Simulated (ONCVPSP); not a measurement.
# An ONCV potential for chlorine, from input to tests

Task: generate the file, and judge it by its errors in other configurations, its logarithmic derivatives, its ghosts and its cutoff.

The numbers are computed with ONCVPSP 4.0.1.1 (patched build) (PBE, scalar-relativistic, spin-unpolarised reference atom).

**1. The design**

The settings as typed:

| Property | Result |
| --- | --- |
| element | chlorine (Cl, Z = 17) |
| type | optimised norm-conserving Vanderbilt (ONCV) |
| frozen core | [He] |
| valence charge | 15 |
| reference configuration | 2s2 2p6 3s2 3p4.75 (charge +0.25) |
| partial waves | 2s+3s: rc 0.70 bohr, ncon 3, nbas 6, qcut 13.2 1/bohr, 3 projectors, debl 3.4 Ha; 2p+3p: rc 0.80 bohr, ncon 4, nbas 7, qcut 13.8 1/bohr, 2 projectors; d scattering state at 0.05 Ha: rc 0.80 bohr, ncon 3, nbas 6, qcut 11.3 1/bohr, 2 projectors, debl 1.6 Ha |
| local potential | polynomial inside 0.60 bohr (lpopt 5, dvloc0 2 Ha) |
| core correction | not asked for |

The nodes and maxima of the atom's own shells, from an earlier all-electron run, set the scale for the radii.

All-electron outer shells of the reference configuration (PBE, scalar-relativistic, ld1.x):

| shell | level (eV) | outermost node (bohr) | outermost maximum (bohr) |
| --- | --- | --- | --- |
| 1s | -2754.33 | – | 0.06 |
| 2s | -255.67 | 0.12 | 0.36 |
| 2p | -194.61 | – | 0.30 |
| 3s | -23.39 | 0.55 | 1.27 |
| 3p | -11.15 | 0.53 | 1.43 |

**2. The generation run**

The input, Cl.dat:

```
# ATOM AND REFERENCE CONFIGURATION
# atsym  z   nc   nv     iexc    psfile
  Cl 17.00    1    4        4      upf
#
#   n    l    f
    1    0    2.00
    2    0    2.00
    2    1    6.00
    3    0    2.00
    3    1    4.75
#
# PSEUDOPOTENTIAL AND OPTIMIZATION
# lmax
    2
#
#   l,   rc,      ep,       ncon, nbas, qcut
    0    0.70    0.00    3    6   13.20
    1    0.80    0.00    4    7   13.80
    2    0.80    0.05    3    6   11.30
#
# LOCAL POTENTIAL
# lloc, lpopt,  rc(5),   dvloc0
    4    5    0.60    2.00
#
# VANDERBILT-KLEINMAN-BYLANDER PROJECTORs
# l, nproj, debl
    0    3    3.40
    1    2    0.40
    2    2    1.60
#
# MODEL CORE CHARGE
# icmod, fcfact, rcfact
    0    0.00    0.00
#
# LOG DERIVATIVE ANALYSIS
# epsh1, epsh2, depsh
  -11.00    5.00    0.04
#
# OUTPUT GRID
# rlmax, drl
    6.00    0.01
#
# TEST CONFIGURATIONS
# ncnf
    4
# nvcnf
#   n    l    f
    4
    2    0    2.00
    2    1    6.00
    3    0    2.00
    3    1    5.00
#
    4
    2    0    2.00
    2    1    6.00
    3    0    2.00
    3    1    4.00
#
    4
    2    0    2.00
    2    1    6.00
    3    0    2.00
    3    1    3.00
#
    4
    2    0    2.00
    2    1    6.00
    3    0    2.00
    3    1    2.00
#
```

The run is started by

```console
$ oncvpsp.x < Cl.dat > Cl.out
```

What the program wrote to Cl.out (without the consistency checks and plot data):

```text
ONCVPSP  (Optimized Norm-Conservinng Vanderbilt PSeudopotential)
scalar-relativistic version 4.0.1.1, modified

#   n    l    f        energy (Ha)
    1    0    2.00    -1.0121968E+02
    2    0    2.00    -9.3957596E+00
    2    1    6.00    -7.1517613E+00
    3    0    2.00    -8.5943717E-01
    3    1    4.75    -4.0969085E-01

Reference configufation results
  iterations    23
  all-electron total energy (Ha)   -4.61342703D+02

Begin loop to  construct optimized pseudo wave functions
and semi-local pseudopoentials for all angular momenta

   Wellstate for l =  0  n =  5
     eigenvalue =   2.5406
     asymptotic potential =   3.0406
     half-point radius =  2.9645

Calculating optimized projector #   1

 for l=   0

    Fraction of norm inside rc  0.904605
    Optimizing pswf for qcut=  13.19 a_B^-1,  ecut=  87.04 Ha
    Residual kinetic energy error=  3.70D-05 Ha

    Energy error per electron        Cutoff
         Ha          eV             Ha
         0.01000     0.27211       38.85
         0.00100     0.02721       48.20
         0.00010     0.00272       60.21
         0.00001     0.00027      203.53

Calculating optimized projector #   2

 for l=   0

    Fraction of norm inside rc  0.051183
    Optimizing pswf for qcut=  13.19 a_B^-1,  ecut=  87.04 Ha
    Residual kinetic energy error=  8.52D-05 Ha

    Energy error per electron        Cutoff
         Ha          eV             Ha
         0.01000     0.27211       31.89
         0.00100     0.02721       42.56
         0.00010     0.00272       84.53
         0.00001     0.00027      226.03

Calculating optimized projector #   3

 for l=   0

    Fraction of norm inside rc  0.016625
    Optimizing pswf for qcut=  13.19 a_B^-1,  ecut=  87.04 Ha
    Residual kinetic energy error=  5.03D-05 Ha

    Energy error per electron        Cutoff
         Ha          eV             Ha
         0.01000     0.27211       28.18
         0.00100     0.02721       39.16
         0.00010     0.00272       78.59
         0.00001     0.00027      143.04

Calculating optimized projector #   1

 for l=   1

    Fraction of norm inside rc  0.953883
    Optimizing pswf for qcut=  13.82 a_B^-1,  ecut=  95.46 Ha
    Residual kinetic energy error=  4.72D-03 Ha

    Energy error per electron        Cutoff
         Ha          eV             Ha
         0.01000     0.27211       89.34
         0.00100     0.02721      202.21
         0.00010     0.00272      251.32
         0.00001     0.00027      413.91

Calculating optimized projector #   2

 for l=   1

    Fraction of norm inside rc  0.052070
    Optimizing pswf for qcut=  13.82 a_B^-1,  ecut=  95.46 Ha
    Residual kinetic energy error=  2.73D-03 Ha

    Energy error per electron        Cutoff
         Ha          eV             Ha
         0.01000     0.27211       83.35
         0.00100     0.02721      110.65
         0.00010     0.00272      274.65
         0.00001     0.00027      322.46

   Wellstate for l =  2  n =  3
     eigenvalue =   0.0500
     asymptotic potential =   0.5500
     half-point radius = 18.2199

   Wellstate for l =  2  n =  4
     eigenvalue =   1.6500
     asymptotic potential =   2.1500
     half-point radius =  2.9309

Calculating optimized projector #   1

 for l=   2

    Fraction of norm inside rc  0.003590
    Optimizing pswf for qcut=  11.30 a_B^-1,  ecut=  63.90 Ha
    Residual kinetic energy error=  1.91D-05 Ha

    Energy error per electron        Cutoff
         Ha          eV             Ha
         0.01000     0.27211       11.09
         0.00100     0.02721       31.44
         0.00010     0.00272       51.41
         0.00001     0.00027       71.72

Calculating optimized projector #   2

 for l=   2

    Fraction of norm inside rc  0.060691
    Optimizing pswf for qcut=  11.30 a_B^-1,  ecut=  63.90 Ha
    Residual kinetic energy error=  5.09D-04 Ha

    Energy error per electron        Cutoff
         Ha          eV             Ha
         0.01000     0.27211       40.39
         0.00100     0.02721       58.98
         0.00010     0.00272       95.51
         0.00001     0.00027      280.83

Construct Vanderbilt / Kleinmman-Bylander projectors

B matrix Hermiticity error, ll=   0
   1   2    1.7544E-03
   1   3    1.3768E-03
   2   3   -1.4829E-04

  Orthonormal projector coefficients  2.0048E+01  4.3454E+00 -8.5402E-01

B matrix Hermiticity error, ll=   1
   1   2    1.0035E-03

  Orthonormal projector coefficients -1.8514E+01 -8.0455E+00

B matrix Hermiticity error, ll=   2
   1   2    9.4003E-06

  Orthonormal projector coefficients -2.5687E+01 -2.8788E+00

Pseudoatom total energy -176.819986

Diagnostic tests using Vanderbilt-Kleinman-Bylander pseudopotentials
  1 or more projectors used as specified by nproj input data

   l    rcore       rmatch      e in        delta e   norm test  slope test

   0   0.7016469   0.7229504  -9.3957596   0.0000574   1.0003116   1.0003191
   0   0.7016469   0.7229504  -0.8594372   0.0000751   1.0001639   1.0001213
   0   0.7016469   0.7229504   2.5405628   0.0007318   1.0006749   1.0006749

   1   0.8003394   0.8246394  -7.1517613  -0.0000180   1.0002944   1.0002987
   1   0.8003394   0.8246394  -0.4096908   0.0000475   1.0001138   1.0000987

   2   0.8003394   0.8246394   0.0500000  -0.0003112   1.0001768   1.0001768
   2   0.8003394   0.8246394   1.6500000  -0.0003041   1.0002221   1.0002221

 Testing for bound ghosts
   n   l    E NL Schr. Eq   E Basis Diag.   E Cutoff

   1   0       -9.395702       -9.395699    384.40
   2   0       -0.859362       -0.354219    384.40

   2   1       -7.151779       -7.151741    349.41
   3   1       -0.409643       -0.033654    349.41

 Testing for highly-localized positive-energy ghosts
       l    <radius>/rc     E Basis Diag.   E Cutoff

Test configuration 0

   n   l     f        eae           eps        diff
   1   0  2.0000 -101.21967846
   2   0  2.0000   -9.39575960   -9.39570215    5.74D-05
   2   1  6.0000   -7.15176134   -7.15177937   -1.80D-05
   3   0  2.0000   -0.85943717   -0.85936208    7.51D-05
   3   1  4.7500   -0.40969085   -0.40964337    4.75D-05

    Total energies and differences
      AE_ref= -4.61342703D+02  AE_tst= -4.61342703D+02  dif=  0.00D+00
      PS_ref= -1.76819986D+02  PS_tst= -1.76819986D+02  dif=  1.42D-13
      PSP excitation error= -1.42D-13

Test configuration 1

   n   l     f        eae           eps        diff
   1   0  2.0000 -101.10868280
   2   0  2.0000   -9.28644538   -9.28646716   -2.18D-05
   2   1  6.0000   -7.04225176   -7.04259592   -3.44D-04
   3   0  2.0000   -0.76041725   -0.76033956    7.77D-05
   3   1  5.0000   -0.31586689   -0.31582926    3.76D-05

    Total energies and differences
      AE_ref= -4.61342703D+02  AE_tst= -4.61433302D+02  dif= -9.06D-02
      PS_ref= -1.76819986D+02  PS_tst= -1.76910583D+02  dif= -9.06D-02
      PSP excitation error= -2.16D-06

Test configuration 2

   n   l     f        eae           eps        diff
   1   0  2.0000 -101.58997250
   2   0  2.0000   -9.75782389   -9.75749831    3.26D-04
   2   1  6.0000   -7.51474620   -7.51332618    1.42D-03
   3   0  2.0000   -1.17943899   -1.17937372    6.53D-05
   3   1  4.0000   -0.71388463   -0.71378176    1.03D-04

    Total energies and differences
      AE_ref= -4.61342703D+02  AE_tst= -4.60923400D+02  dif=  4.19D-01
      PS_ref= -1.76819986D+02  PS_tst= -1.76400700D+02  dif=  4.19D-01
      PSP excitation error=  1.79D-05

Test configuration 3

   n   l     f        eae           eps        diff
   1   0  2.0000 -102.16287788
   2   0  2.0000  -10.31132582  -10.31056780    7.58D-04
   2   1  6.0000   -8.07035097   -8.06581490    4.54D-03
   3   0  2.0000   -1.65066312   -1.65059770    6.54D-05
   3   1  3.0000   -1.16439521   -1.16411902    2.76D-04

    Total energies and differences
      AE_ref= -4.61342703D+02  AE_tst= -4.59988241D+02  dif=  1.35D+00
      PS_ref= -1.76819986D+02  PS_tst= -1.75465648D+02  dif=  1.35D+00
      PSP excitation error=  1.24D-04

Test configuration 4

   n   l     f        eae           eps        diff
   1   0  2.0000 -102.81896836
   2   0  2.0000  -10.93703232  -10.93572990    1.30D-03
   2   1  6.0000   -8.69929363   -8.69007953    9.21D-03
   3   0  2.0000   -2.16371979   -2.16360807    1.12D-04
   3   1  2.0000   -1.65791535   -1.65728290    6.32D-04

    Total energies and differences
      AE_ref= -4.61342703D+02  AE_tst= -4.58580469D+02  dif=  2.76D+00
      PS_ref= -1.76819986D+02  PS_tst= -1.74058212D+02  dif=  2.76D+00
      PSP excitation error=  4.60D-04
```

Wall time 5 s (1 thread of Neoverse-N1, shared host).

All-electron and pseudo partial waves u(r) = r·R(r), from the program's wave files:

| r (bohr) | 2s AE | 2s PS | 2p AE | 2p PS |
| --- | --- | --- | --- | --- |
| 0.040 | -0.7293 | 0.2643 | 0.1806 | 0.0493 |
| 0.080 | -0.5392 | 0.5192 | 0.5216 | 0.1907 |
| 0.120 | -0.0509 | 0.7555 | 0.8610 | 0.4046 |
| 0.160 | 0.4646 | 0.9655 | 1.1369 | 0.6634 |
| 0.200 | 0.8986 | 1.1427 | 1.3333 | 0.9357 |
| 0.240 | 1.2182 | 1.2827 | 1.4532 | 1.1910 |
| 0.280 | 1.4235 | 1.3825 | 1.5069 | 1.4024 |
| 0.320 | 1.5336 | 1.4430 | 1.5095 | 1.5524 |
| 0.360 | 1.5677 | 1.4657 | 1.4737 | 1.6307 |
| 0.400 | 1.5448 | 1.4536 | 1.4104 | 1.6353 |
| 0.440 | 1.4831 | 1.4125 | 1.3295 | 1.5760 |
| 0.480 | 1.3949 | 1.3467 | 1.2377 | 1.4650 |
| 0.520 | 1.2918 | 1.2630 | 1.1408 | 1.3231 |
| 0.560 | 1.1812 | 1.1667 | 1.0428 | 1.1695 |
| 0.600 | 1.0690 | 1.0633 | 0.9466 | 1.0213 |
| 0.640 | 0.9594 | 0.9578 | 0.8543 | 0.8902 |
| 0.680 | 0.8548 | 0.8544 | 0.7670 | 0.7797 |
| 0.720 | 0.7570 | 0.7568 | 0.6858 | 0.6883 |
| 0.760 | 0.6670 | 0.6668 | 0.6108 | 0.6108 |
| 0.800 | 0.5850 | 0.5849 | 0.5423 | 0.5421 |
| 0.840 | 0.5114 | 0.5113 | 0.4803 | 0.4801 |
| 0.880 | 0.4455 | 0.4454 | 0.4243 | 0.4242 |
| 0.920 | 0.3871 | 0.3870 | 0.3741 | 0.3740 |
| 0.960 | 0.3356 | 0.3354 | 0.3293 | 0.3292 |
| 1.000 | 0.2902 | 0.2901 | 0.2894 | 0.2893 |
| 1.040 | 0.2505 | 0.2504 | 0.2539 | 0.2539 |

**3. Transferability, from the output's test configurations**

Excitation and ionisation energies from 2s2 2p6 3s2 3p4.75, with the error of the potential.

| valence configuration | charge | ΔE all-electron (eV) | error AE − PS (meV) |
| --- | --- | --- | --- |
| 2s2 2p6 3s2 3p5 | 0 | -2.465 | -0.1 |
| 2s2 2p6 3s2 3p4 | +1 | 11.410 | +0.5 |
| 2s2 2p6 3s2 3p3 | +2 | 36.857 | +3.4 |
| 2s2 2p6 3s2 3p2 | +3 | 75.164 | +13 |

**4. Logarithmic derivatives**

Taken from the files of the generation run. The phase is arctan(r·R′/R) of the radial function R, unwrapped, with energies in Ha. A pole is an energy at which the radial function vanishes at the test radius. The pseudo phase is shifted by a multiple of π to meet the all-electron one at the reference energy. Levels narrower than the energy grid can be missing from the poles. The last column is the largest difference on the grid between −0.5 and +0.5 Ha.

| channel | radius (bohr) | reference (Ha) | poles AE | poles PS | window around the reference with phases within 0.05 rad (Ha) | largest difference near zero (rad) |
| --- | --- | --- | --- | --- | --- | --- |
| s | 0.71 | -0.86 | -6.76 | -6.76 | the whole range | 0.000 |
| p | 0.81 | -0.41 | -6.16 | -6.16 | the whole range | 0.000 |
| d | 0.81 | 0.05 | none | none | the whole range | 0.000 |

Phases (rad) along the scan:

| E (Ha) | d AE | d PS | s AE | s PS |
| --- | --- | --- | --- | --- |
| -10.96 | 1.223 | 1.223 | 2.343 | 2.344 |
| -10.08 | 1.204 | 1.204 | 2.032 | 2.032 |
| -9.20 | 1.183 | 1.183 | 1.840 | 1.840 |
| -8.32 | 1.158 | 1.158 | 1.714 | 1.714 |
| -7.44 | 1.128 | 1.128 | 1.625 | 1.624 |
| -6.56 | 1.092 | 1.092 | 1.556 | 1.556 |
| -5.68 | 1.049 | 1.049 | 1.501 | 1.501 |
| -4.80 | 0.994 | 0.994 | 1.452 | 1.452 |
| -3.92 | 0.925 | 0.925 | 1.408 | 1.408 |
| -3.04 | 0.833 | 0.833 | 1.366 | 1.366 |
| -2.16 | 0.709 | 0.709 | 1.324 | 1.324 |
| -1.28 | 0.538 | 0.538 | 1.280 | 1.280 |
| -0.40 | 0.302 | 0.302 | 1.232 | 1.232 |
| 0.48 | -0.002 | -0.002 | 1.179 | 1.179 |
| 1.36 | -0.337 | -0.337 | 1.117 | 1.117 |
| 2.24 | -0.638 | -0.639 | 1.043 | 1.043 |
| 3.12 | -0.873 | -0.873 | 0.952 | 0.952 |
| 4.00 | -1.044 | -1.044 | 0.836 | 0.836 |
| 4.88 | -1.168 | -1.169 | 0.685 | 0.685 |

**5. Convergence and ghost test**

Read off the output, the cutoffs (Ha) at which the residual kinetic energy of the hardest occupied pseudo-wave falls to 1 and 0.1 mHa per electron: 202 Ha and 275 Ha.

The program's own ghost test: no bound ghost flagged; no localised positive-energy state flagged.

Cutoff (Ha) at which the first wave of each channel reaches a given error (Ha per electron):

| error | s | p | d |
| --- | --- | --- | --- |
| 1.0e-02 | 38.9 | 89.3 | 11.1 |
| 3.2e-03 | 43.6 | 103.8 | 20.4 |
| 1.0e-03 | 48.2 | 202.2 | 31.4 |
| 3.2e-04 | 52.4 | 230.1 | 42.0 |
| 1.0e-04 | 60.2 | 251.3 | 51.4 |
| 3.2e-05 | 94.1 | 325.5 | 59.9 |
| 1.0e-05 | 203.5 | 413.9 | 71.7 |

**6. Outcome**

```
                                                quantity                         value
  cutoffs for 1 and 0.1 mHa per electron, occupied waves             202 Ha and 275 Ha
                                            bound ghosts                    none found
                                          GHOST(+) flags            none at low energy
                            largest test error (AE − PS)  +13 meV, for 2s2 2p6 3s2 3p2
largest phase difference near zero energy, channels read                     0.000 rad
```

What this shows: By total energies transferability is good: the largest error is 13 meV on 75.2 eV, for 2s2 2p6 3s2 3p2. By its cutoff, 202 Ha for the looser tolerance, it is very hard. At the looser tolerance the 2p wave is the slowest; 3p needs 111 Ha. The program's ghost test flags no bound state. Near zero energy the phases of the channels with partial waves agree within 0.001 rad. All of this concerns the isolated atom, not yet a solid.
